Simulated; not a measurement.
**CH5NSSi: molecular dynamics**

Aim: follow the molecule's vibrations and see whether its bonds hold. The start is relaxed first. Runs: 266 steps of 0.5 fs at constant energy, with velocities drawn for 1500 K; 266 steps of 1 fs under a Langevin thermostat at 1500 K; 266 steps of 0.25 fs under a Langevin thermostat at 700 K. SMILES of the start: N=C([SiH3])S.

Program: an electronic-structure code. Level of theory: UKS PBE0/STO-3G. These are calculated values, not measurements.

## Step 1: The starting structure

Bond lengths: N1–C2 1.270 Å, C2–Si3 1.844 Å, C2–S4 1.670 Å, N1–H5 1.090 Å, Si3–H6 1.523 Å, Si3–H7 1.516 Å, Si3–H8 1.468 Å, S4–H9 1.367 Å. Angles: N1–C2–Si3 119.0°, N1–C2–S4 120.8°, Si3–C2–S4 120.2°, C2–N1–H5 106.1°, C2–Si3–H6 112.9°, C2–Si3–H7 114.4°, C2–Si3–H8 113.1°, H6–Si3–H7 106.1°, H6–Si3–H8 104.2°, H7–Si3–H8 105.3°, C2–S4–H9 102.2°.

Coordinates:

```xyz
9

N    -0.1398    0.8787   -1.6211
C    -0.3867    0.2884   -0.5244
Si    1.0223   -0.3059    0.5067
S    -1.9598    0.0230   -0.0316
H    -1.1078    1.1444   -2.0465
H     1.9154    0.8250    0.9998
H     1.9376   -1.2902   -0.1936
H     0.5908   -0.9853    1.7343
H    -1.7834   -0.6244    1.1593
```

## Step 2: Preparing the start

The input, input.yaml:

```yaml
crystal:
  periodic: [false, false, false]
  atoms:
    - { symbol: "N", position_ang: [-0.1398, 0.8787, -1.6211] }
    - { symbol: C, position_ang: [-0.3867, 0.2884, -0.5244] }
    - { symbol: Si, position_ang: [1.0223, -0.3059, 0.5067] }
    - { symbol: S, position_ang: [-1.9598, 0.023, -0.0316] }
    - { symbol: H, position_ang: [-1.1078, 1.1444, -2.0465] }
    - { symbol: H, position_ang: [1.9154, 0.825, 0.9998] }
    - { symbol: H, position_ang: [1.9376, -1.2902, -0.1936] }
    - { symbol: H, position_ang: [0.5908, -0.9853, 1.7343] }
    - { symbol: H, position_ang: [-1.7834, -0.6244, 1.1593] }
magnetization:
  spin_polarized: true
basis:
  gaussian: { orbitals: STO-3G }
hamiltonian:
  xc: pbe0
relax:
  f_tol: 0.02
  max_steps: 40
output:
  orbitals: {}
```

Started as:

```
dft run input.yaml --threads 1 --pin off --max-ram 2048MiB --backend cpu --events-out ev --progress --plain --runs-dir out
```

What it wrote, shortened:

```text
Warning: RAYON_NUM_THREADS=1 ignored (pool sized by the plan → 1); use --threads N
[...]
Functional definition: PBE0
[...]
446 factors; integrals over basis functions are off by at most 1.2e-5 eV
[...]
mean field -21066.55188392 eV, -774.1815023124 hartree, gradient 2.0e-5 eV, S^2 0.000000; 0 other end points of the search recorded, 0 dependent functions left out
[...]
reference -21066.55189897 eV, -774.1815028652 hartree; 24, 24 occupied and 9, 9 virtual orbitals, 446 factors
relax step   1: F+E_penalty+E_count = -21066.55188392 eV  Δ(F+E_penalty+E_count) = +0.000e0 eV  max|allowed force component| = 4.414e0 eV/Å  Δτ_max = 0.0000 Å  (25 SCF iters, accepted)
[...]
relax step   7: F+E_penalty+E_count = -21067.14920662 eV  Δ(F+E_penalty+E_count) = -6.542e-4 eV  max|allowed force component| = 3.437e-2 eV/Å  Δτ_max = 0.0056 Å  (24 SCF iters, accepted)
[...]
relax step   8: F+E_penalty+E_count = -21067.14924466 eV  Δ(F+E_penalty+E_count) = -3.804e-5 eV  max|allowed force component| = 1.901e-3 eV/Å  Δτ_max = 0.0024 Å  (21 SCF iters, accepted)
446 factors; integrals over basis functions are off by at most 1.6e-5 eV
[...]
mean field -21067.14924466 eV, -774.2034549146 hartree, gradient 5.7e-5 eV, S^2 0.000000; 1 other end points of the search recorded, 0 dependent functions left out
[...]
reference -21067.14925965 eV, -774.2034554657 hartree; 24, 24 occupied and 9, 9 virtual orbitals, 446 factors
Total energy: -21067.14925965 eV, -774.2034554657 hartree
Atom 0 at    -0.084463     0.878634    -1.615294 Å, force    -0.000350    -0.000806     0.001186 eV/Å
Atom 1 at    -0.395360     0.269285    -0.494826 Å, force    -0.000710    -0.001770    -0.000418 eV/Å
Atom 2 at     1.070961    -0.313820     0.540367 Å, force     0.000279     0.000601    -0.000939 eV/Å
Atom 3 at    -2.079649    -0.002289     0.041115 Å, force     0.000918    -0.000526     0.000834 eV/Å
Atom 4 at    -0.995710     1.159786    -2.108346 Å, force     0.000963     0.000236     0.001462 eV/Å
Atom 5 at     1.864100     0.823061     0.942467 Å, force    -0.000817     0.000321    -0.000127 eV/Å
Atom 6 at     1.879308    -1.225696    -0.232809 Å, force     0.000748     0.000079    -0.000272 eV/Å
Atom 7 at     0.584983    -0.992228     1.718904 Å, force    -0.000141    -0.000036    -0.000570 eV/Å
Atom 8 at    -1.755570    -0.643034     1.191324 Å, force    -0.000890     0.001901    -0.001156 eV/Å
Dipole moment:    -0.167376    -0.193687     0.356952 e Å
```

It took 13 s on 1 thread of Intel Xeon 6975P-C (Granite Rapids), shared host; peak memory 0.18 GiB.

The steps of the relaxation:

```tsv
step	energy from step 1 (eV)	largest force component (eV/Å)
1	0.0000	4.4144
2	-0.5248	1.7126
3	-0.5508	0.9792
4	-0.5660	0.4924
5	-0.5953	0.2795
6	-0.5967	0.1669
7	-0.5973	0.0344
8	-0.5974	0.0019
```

Step 1 is the start.

After: Bond lengths: N1–C2 1.313 Å, C2–Si3 1.887 Å, C2–S4 1.788 Å, N1–H5 1.074 Å, Si3–H6 1.443 Å, Si3–H7 1.443 Å, Si3–H8 1.444 Å, S4–H9 1.356 Å. Angles: N1–C2–Si3 115.3°, N1–C2–S4 123.3°, Si3–C2–S4 121.4°, C2–N1–H5 108.2°, C2–Si3–H6 109.7°, C2–Si3–H7 109.7°, C2–Si3–H8 109.3°, H6–Si3–H7 109.8°, H6–Si3–H8 109.1°, H7–Si3–H8 109.2°, C2–S4–H9 95.8°.

## Step 3: Run 1

266 steps of 0.5 fs at constant energy, with velocities drawn for 1500 K, from the relaxed start. H is given a mass of 10 u.

The input, input.yaml:

```yaml
crystal:
  periodic: [false, false, false]
  atoms:
    - { symbol: "N", position_ang: [-0.084463, 0.878634, -1.615294] }
    - { symbol: C, position_ang: [-0.39536, 0.269285, -0.494826] }
    - { symbol: Si, position_ang: [1.070961, -0.31382, 0.540367] }
    - { symbol: S, position_ang: [-2.079649, -0.002289, 0.041115] }
    - { symbol: H, position_ang: [-0.99571, 1.159786, -2.108346] }
    - { symbol: H, position_ang: [1.8641, 0.823061, 0.942467] }
    - { symbol: H, position_ang: [1.879308, -1.225696, -0.232809] }
    - { symbol: H, position_ang: [0.584983, -0.992228, 1.718904] }
    - { symbol: H, position_ang: [-1.75557, -0.643034, 1.191324] }
magnetization:
  spin_polarized: true
basis:
  gaussian: { orbitals: STO-3G }
hamiltonian:
  xc: pbe0
md:
  timestep: 0.5
  n_steps: 266
  ensemble: nve
  temperature: 1500.0
  initial_velocities: maxwell_boltzmann
  seed: 50180
  masses: [{ species: H, mass: 10.0 }]
```

Started as:

```
dft run input.yaml --threads 1 --pin off --max-ram 2048MiB --backend cpu --events-out ev --progress --plain --runs-dir out
```

What it wrote, shortened:

```text
Warning: RAYON_NUM_THREADS=1 ignored (pool sized by the plan → 1); use --threads N
[...]
[... 1 set-up line as earlier in the session ...]
[...]
449 factors; integrals over basis functions are off by at most 7.8e-6 eV
[...]
mean field -21067.14924323 eV, -774.2034548619 hartree, gradient 1.8e-5 eV, S^2 0.000000; 0 other end points of the search recorded, 0 dependent functions left out
[...]
reference -21067.14925821 eV, -774.2034554126 hartree; 24, 24 occupied and 9, 9 virtual orbitals, 449 factors
md step     0: t =     0.00 fs  T =  1500.0 K  F+E_penalty+E_count = -21067.14924323 eV  E_kin = 1.357230 eV  conserved = -21065.79201324 eV  (25 SCF iters)
[...]
md step    20: t =    10.00 fs  T =   817.0 K  F+E_penalty+E_count = -21066.53061823 eV  E_kin = 0.739208 eV  conserved = -21065.79141067 eV  (24 SCF iters)
[...]
md step    40: t =    20.00 fs  T =   261.9 K  F+E_penalty+E_count = -21066.02826907 eV  E_kin = 0.236979 eV  conserved = -21065.79128969 eV  (24 SCF iters)
[...]
md step    60: t =    30.00 fs  T =   530.0 K  F+E_penalty+E_count = -21066.27100369 eV  E_kin = 0.479581 eV  conserved = -21065.79142285 eV  (25 SCF iters)
[...]
md step    78: t =    39.00 fs  T =   920.0 K  F+E_penalty+E_count = -21066.62381283 eV  E_kin = 0.832419 eV  conserved = -21065.79139363 eV  (24 SCF iters)
md step    79: t =    39.50 fs  T =   927.7 K  F+E_penalty+E_count = -21066.63077153 eV  E_kin = 0.839416 eV  conserved = -21065.79135548 eV  (24 SCF iters)
```

## Step 4: The log goes on: dynamics from the start

The log, continued, shortened:

```text
md step    80: t =    40.00 fs  T =   937.2 K  F+E_penalty+E_count = -21066.63929731 eV  E_kin = 0.847974 eV  conserved = -21065.79132380 eV  (24 SCF iters)
[...]
md step   105: t =    52.50 fs  T =   977.1 K  F+E_penalty+E_count = -21066.67554593 eV  E_kin = 0.884100 eV  conserved = -21065.79144552 eV  (25 SCF iters)
[...]
md step   130: t =    65.00 fs  T =   519.9 K  F+E_penalty+E_count = -21066.26181926 eV  E_kin = 0.470444 eV  conserved = -21065.79137512 eV  (24 SCF iters)
[...]
md step   155: t =    77.50 fs  T =   748.4 K  F+E_penalty+E_count = -21066.46882728 eV  E_kin = 0.677211 eV  conserved = -21065.79161651 eV  (26 SCF iters)
[...]
md step   180: t =    90.00 fs  T =   757.8 K  F+E_penalty+E_count = -21066.47714671 eV  E_kin = 0.685674 eV  conserved = -21065.79147301 eV  (25 SCF iters)
md step   181: t =    90.50 fs  T =   763.8 K  F+E_penalty+E_count = -21066.48254542 eV  E_kin = 0.691063 eV  conserved = -21065.79148265 eV  (24 SCF iters)
md step   182: t =    91.00 fs  T =   768.8 K  F+E_penalty+E_count = -21066.48713452 eV  E_kin = 0.695647 eV  conserved = -21065.79148798 eV  (24 SCF iters)
```

## Step 5: More of the same log: dynamics from the start

The log, continued, shortened:

```text
md step   183: t =    91.50 fs  T =   772.9 K  F+E_penalty+E_count = -21066.49081432 eV  E_kin = 0.699325 eV  conserved = -21065.79148932 eV  (24 SCF iters)
[...]
md step   204: t =   102.00 fs  T =   696.8 K  F+E_penalty+E_count = -21066.42189816 eV  E_kin = 0.630493 eV  conserved = -21065.79140513 eV  (25 SCF iters)
[...]
md step   225: t =   112.50 fs  T =   861.1 K  F+E_penalty+E_count = -21066.57081236 eV  E_kin = 0.779126 eV  conserved = -21065.79168606 eV  (24 SCF iters)
[...]
md step   246: t =   123.00 fs  T =   971.9 K  F+E_penalty+E_count = -21066.67108024 eV  E_kin = 0.879402 eV  conserved = -21065.79167857 eV  (24 SCF iters)
[...]
md step   265: t =   132.50 fs  T =   546.1 K  F+E_penalty+E_count = -21066.28522164 eV  E_kin = 0.494084 eV  conserved = -21065.79113769 eV  (23 SCF iters)
[...]
Total energy: -21066.26572171 eV, -774.1709860451 hartree
Atom 0 at    -0.050262     0.907885    -1.662517 Å, force     0.929172    -1.110883     1.428657 eV/Å
Atom 1 at    -0.380766     0.268043    -0.555831 Å, force     1.105784    -0.762952     0.826350 eV/Å
Atom 2 at     1.035338    -0.388386     0.561691 Å, force     0.303485     0.551176    -0.547290 eV/Å
Atom 3 at    -2.068883    -0.002562    -0.044235 Å, force     1.166570    -0.451819     2.575846 eV/Å
Atom 4 at    -1.015007     1.057913    -1.976285 Å, force    -1.828692     1.351770    -2.130630 eV/Å
Atom 5 at     1.505844     0.870049     1.154174 Å, force     0.679747    -0.566419    -0.655610 eV/Å
Atom 6 at     1.830245    -1.238338    -0.370833 Å, force    -0.031012     0.965500     0.936905 eV/Å
Atom 7 at     0.799198    -1.145514     1.782851 Å, force    -0.677608    -0.193263    -0.556212 eV/Å
Atom 8 at    -1.543071    -0.251410     1.274794 Å, force    -1.647446     0.216889    -1.878017 eV/Å
Dipole moment:    -0.183943    -0.221051     0.379287 e Å
```

It took 6 min on 1 thread of Intel Xeon 6975P-C (Granite Rapids), shared host; peak memory 0.14 GiB.

## Step 6: Frames and traces

One step in 20; energies are changes from step 0:

```tsv
time (fs)	T (K)	potential energy change (meV/atom)	total energy change (meV/atom)
0.0	1500	0.0	0.00
10.0	817	68.7	0.07
20.0	262	124.6	0.08
30.0	530	97.6	0.07
40.0	937	56.7	0.08
50.0	1192	30.9	0.02
60.0	674	83.1	0.05
70.0	431	107.5	0.09
80.0	767	73.8	0.05
90.0	758	74.7	0.06
100.0	731	77.3	0.06
110.0	824	68.0	0.05
120.0	845	65.9	0.07
130.0	719	78.6	0.07
133.0	525	98.2	0.10
```

time (fs), T (K) and a bar:
```
      0.0       1500 ##############################
      6.0       1061 ####################
     11.5        749 #############
     17.5        411 #####
     23.0        191 
     29.0        468 ######
     34.5        812 ##############
     40.5        949 #################
     46.5       1234 ########################
     52.0       1026 ###################
     58.0        680 ###########
     63.5        585 #########
     69.5        424 #####
     75.0        652 ###########
     81.0        756 #############
     86.5        713 ############
     92.5        778 #############
     98.5        751 #############
    104.0        671 ###########
    110.0        824 ###############
    115.5        801 ##############
    121.5        913 #################
    127.0        935 #################
    133.0        525 ########
```

Maxima of the velocity power spectrum (cm⁻¹, relative height; resolution about 500 cm⁻¹): 380 (100), 1070 (19).

## Step 7: Positions and forces

Positions (Å) and forces (eV/Å):

```xyz
9
time_fs=16.5 T=476 dE=0.9273
N    -0.146    0.803   -1.687   -1.285    1.241    0.494
C    -0.354    0.245   -0.497    0.349    0.514   -0.844
Si    1.011   -0.342    0.671    1.032    0.152   -1.560
S    -2.007    0.016   -0.066   -1.523   -0.452    1.482
H    -1.201    1.188   -1.920    2.326   -1.080   -0.360
H     1.931    0.756    0.828   -0.389    0.342    0.923
H     1.800   -1.023   -0.309    0.219   -1.149    0.242
H     0.656   -1.123    1.877    0.039    0.610   -0.785
H    -1.636   -0.519    1.117   -0.769   -0.177    0.407
9
time_fs=33.0 T=728 dE=0.6987
N    -0.170    0.886   -1.687    2.034   -0.128    0.561
C    -0.336    0.270   -0.541   -0.536   -0.277    1.351
Si    1.038   -0.349    0.655    0.561    0.385   -1.544
S    -2.033    0.003   -0.085    0.110   -0.788    2.092
H    -1.167    1.080   -1.904   -1.209    0.640   -1.513
H     1.914    0.768    0.924   -0.244    0.070    0.458
H     1.780   -1.088   -0.327    0.327   -0.708    0.382
H     0.715   -1.126    1.873   -0.192    0.549   -0.876
H    -1.672   -0.443    1.186   -0.851    0.258   -0.911
9
time_fs=50.0 T=1192 dE=0.2785
N    -0.128    0.946   -1.579    0.261   -0.277   -0.890
C    -0.378    0.314   -0.464   -0.624   -0.250    0.208
Si    1.122   -0.317    0.507   -0.133    0.101    0.876
S    -2.083   -0.044   -0.002   -0.066    0.331   -1.461
H    -1.050    1.054   -2.138    0.279    0.370    0.535
H     1.837    0.797    1.124    0.241   -0.252   -0.819
H     1.846   -1.324   -0.264    0.090    0.724   -0.003
H     0.710   -1.018    1.691   -0.484   -0.249    0.032
H    -1.859   -0.391    1.243    0.435   -0.498    1.522
9
time_fs=66.5 T=461 dE=0.9405
N    -0.070    0.925   -1.532   -0.794   -0.127   -1.216
C    -0.453    0.340   -0.407    1.371   -0.024   -1.215
Si    1.176   -0.280    0.418   -1.942   -0.739    1.609
S    -2.131   -0.091    0.045   -0.020   -0.303    1.654
H    -0.857    1.127   -2.302    0.480   -0.188    1.905
H     1.825    0.780    1.141    0.665    0.268   -0.678
H     1.931   -1.381   -0.193   -0.050    1.091   -0.452
H     0.601   -0.974    1.525   -0.068   -0.451    0.554
H    -2.001   -0.390    1.447    0.358    0.474   -2.163
9
time_fs=83.0 T=727 dE=0.7001
N     0.011    0.870   -1.601    0.667   -0.049    0.384
C    -0.388    0.312   -0.502   -1.162   -0.973    1.373
Si    1.099   -0.289    0.468    0.297   -0.274    0.925
S    -2.166   -0.132    0.119    1.147    1.225   -3.596
H    -0.755    1.209   -2.205   -1.615    0.453   -0.965
H     1.941    0.794    0.980   -0.550   -0.260   -0.064
H     1.999   -1.187   -0.228   -0.337    0.113   -0.279
H     0.453   -1.047    1.506    0.417   -0.042    0.506
H    -2.008   -0.339    1.400    1.136   -0.193    1.715
9
time_fs=100.0 T=731 dE=0.6959
N    -0.005    0.811   -1.604   -0.445    0.306    0.314
C    -0.431    0.195   -0.520    0.907    0.502    0.374
Si    1.028   -0.332    0.584    0.366   -0.150   -1.575
S    -2.109   -0.101    0.032    0.336    0.048    1.964
H    -0.816    1.282   -2.134   -0.206   -0.590   -0.005
H     1.938    0.777    0.820   -0.861    0.254    1.072
H     1.975   -0.958   -0.328   -0.560   -0.972    0.369
H     0.411   -1.146    1.639    0.897    0.387   -0.061
H    -1.785   -0.282    1.435   -0.433    0.214   -2.451
9
time_fs=116.5 T=783 dE=0.6492
N    -0.054    0.812   -1.574   -0.238    0.599   -0.579
C    -0.383    0.170   -0.473   -0.620    1.315   -1.949
Si    1.002   -0.383    0.593    0.717    0.429    0.131
S    -2.044   -0.052    0.000   -1.940    0.230   -2.061
H    -0.958    1.228   -2.074    1.016   -1.000    0.854
H     1.731    0.810    0.909   -0.027    0.204    0.684
H     1.848   -0.977   -0.364    0.712   -1.188   -0.162
H     0.585   -1.156    1.760    0.220    0.129   -0.436
H    -1.607   -0.216    1.181    0.161   -0.717    3.519
9
time_fs=133.0 T=525 dE=0.8835
N    -0.050    0.908   -1.663    0.929   -1.111    1.429
C    -0.381    0.268   -0.556    1.106   -0.763    0.826
Si    1.035   -0.388    0.562    0.303    0.551   -0.547
S    -2.069   -0.003   -0.044    1.167   -0.452    2.576
H    -1.015    1.058   -1.976   -1.829    1.352   -2.131
H     1.506    0.870    1.154    0.680   -0.566   -0.656
H     1.830   -1.238   -0.371   -0.031    0.966    0.937
H     0.799   -1.145    1.783   -0.678   -0.193   -0.556
H    -1.543   -0.251    1.275   -1.647    0.217   -1.878
```

Reading of run 1. The temperature starts at 1500 K and averages 737 K in the second half, where it ranges from 420 to 997 K; a mean near half the start is what vibrations about a minimum give, since they share energy equally between motion and strain. The total energy strays from its start by at most 0.10 meV/atom, 0.1 % of the mean kinetic energy, which is good for a step of 0.5 fs. The bonds all hold.

## Step 8: Run 2

266 steps of 1 fs under a Langevin thermostat at 1500 K, starting from the last frame of an earlier run, with new velocities.

The input, input.yaml:

```yaml
crystal:
  periodic: [false, false, false]
  atoms:
    - { symbol: "N", position_ang: [-0.050262, 0.907885, -1.662517] }
    - { symbol: C, position_ang: [-0.380766, 0.268043, -0.555831] }
    - { symbol: Si, position_ang: [1.035338, -0.388386, 0.561691] }
    - { symbol: S, position_ang: [-2.068883, -0.002562, -0.044235] }
    - { symbol: H, position_ang: [-1.015007, 1.057913, -1.976285] }
    - { symbol: H, position_ang: [1.505844, 0.870049, 1.154174] }
    - { symbol: H, position_ang: [1.830245, -1.238338, -0.370833] }
    - { symbol: H, position_ang: [0.799198, -1.145514, 1.782851] }
    - { symbol: H, position_ang: [-1.543071, -0.25141, 1.274794] }
magnetization:
  spin_polarized: true
basis:
  gaussian: { orbitals: STO-3G }
hamiltonian:
  xc: pbe0
md:
  timestep: 1.0
  n_steps: 266
  ensemble: nvt_langevin
  temperature: 1500.0
  initial_velocities: maxwell_boltzmann
  seed: 461449
  friction: 0.001
```

Started as:

```
dft run input.yaml --threads 1 --pin off --max-ram 2048MiB --backend cpu --events-out ev --progress --plain --runs-dir out
```

What it wrote, shortened:

```text
Warning: RAYON_NUM_THREADS=1 ignored (pool sized by the plan → 1); use --threads N
[...]
[... 1 set-up line as earlier in the session ...]
[...]
444 factors; integrals over basis functions are off by at most 1.1e-5 eV
[...]
mean field -21066.26571592 eV, -774.1709858324 hartree, gradient 9.1e-6 eV, S^2 0.000000; 0 other end points of the search recorded, 0 dependent functions left out
[...]
reference -21066.26573062 eV, -774.1709863726 hartree; 24, 24 occupied and 9, 9 virtual orbitals, 444 factors
md step     0: t =     0.00 fs  T =  1333.3 K  F+E_penalty+E_count = -21066.26571592 eV  E_kin = 1.551120 eV  (26 SCF iters)
[...]
md step    32: t =    32.00 fs  T =   967.3 K  F+E_penalty+E_count = -21065.70195170 eV  E_kin = 1.125264 eV  (30 SCF iters)
[...]
md step    64: t =    64.00 fs  T =  1376.3 K  F+E_penalty+E_count = -21065.93515652 eV  E_kin = 1.601095 eV  (30 SCF iters)
[...]
md step    96: t =    96.00 fs  T =  1610.8 K  F+E_penalty+E_count = -21066.18377829 eV  E_kin = 1.873888 eV  (29 SCF iters)
[...]
md step   128: t =   128.00 fs  T =  1460.4 K  F+E_penalty+E_count = -21066.21836538 eV  E_kin = 1.698965 eV  (30 SCF iters)
md step   129: t =   129.00 fs  T =  1324.1 K  F+E_penalty+E_count = -21066.04738404 eV  E_kin = 1.540430 eV  (26 SCF iters)
md step   130: t =   130.00 fs  T =  1498.3 K  F+E_penalty+E_count = -21066.33600880 eV  E_kin = 1.743037 eV  (30 SCF iters)
```

## Step 9: The log goes on: dynamics from the last frame of an earlier run

Output, continued, shortened:

```text
md step   131: t =   131.00 fs  T =  1634.6 K  F+E_penalty+E_count = -21066.46600833 eV  E_kin = 1.901591 eV  (28 SCF iters)
[...]
md step   165: t =   165.00 fs  T =  1439.7 K  F+E_penalty+E_count = -21066.24525665 eV  E_kin = 1.674821 eV  (29 SCF iters)
[...]
md step   199: t =   199.00 fs  T =  1283.5 K  F+E_penalty+E_count = -21065.95365476 eV  E_kin = 1.493124 eV  (30 SCF iters)
[...]
md step   233: t =   233.00 fs  T =  1818.4 K  F+E_penalty+E_count = -21066.44179702 eV  E_kin = 2.115400 eV  (27 SCF iters)
[...]
md step   265: t =   265.00 fs  T =  1171.6 K  F+E_penalty+E_count = -21065.85029018 eV  E_kin = 1.363024 eV  (32 SCF iters)
[...]
md step   266: t =   266.00 fs  T =  1400.6 K  F+E_penalty+E_count = -21066.14248648 eV  E_kin = 1.629413 eV  (36 SCF iters)
Total energy: -21066.14250200 eV, -774.1664578041 hartree
Atom 0 at    -1.730673     0.329815     0.801082 Å, force     1.988431    -3.097794    -1.884930 eV/Å
Atom 1 at    -0.601261    -0.256286     0.290843 Å, force    -0.589699     0.479791     0.620121 eV/Å
Atom 2 at     1.154670     0.365964     0.945010 Å, force    -2.551260    -0.705456    -1.795074 eV/Å
Atom 3 at    -0.540909    -1.551172    -1.094149 Å, force    -4.749501     4.503366    -0.915444 eV/Å
Atom 4 at    -2.563772    -0.300028     0.403079 Å, force     0.930195     1.191006     0.205475 eV/Å
Atom 5 at     1.991473     0.462955    -0.225597 Å, force     0.338876    -0.189981     0.215436 eV/Å
Atom 6 at     1.547396    -0.578684     1.929057 Å, force     0.550174    -0.297807     0.427853 eV/Å
Atom 7 at     0.876291     1.651393     1.431859 Å, force     0.155311     1.021362     0.716411 eV/Å
Atom 8 at     0.309934    -2.325159    -0.646316 Å, force     3.927474    -2.904487     2.410151 eV/Å
Dipole moment:     0.391635    -0.266969     0.008944 e Å
```

Wall time 6.3 min (1 thread of Intel Xeon 6975P-C (Granite Rapids), shared host); peak memory 0.14 GiB.

[end of part 1 of 2]
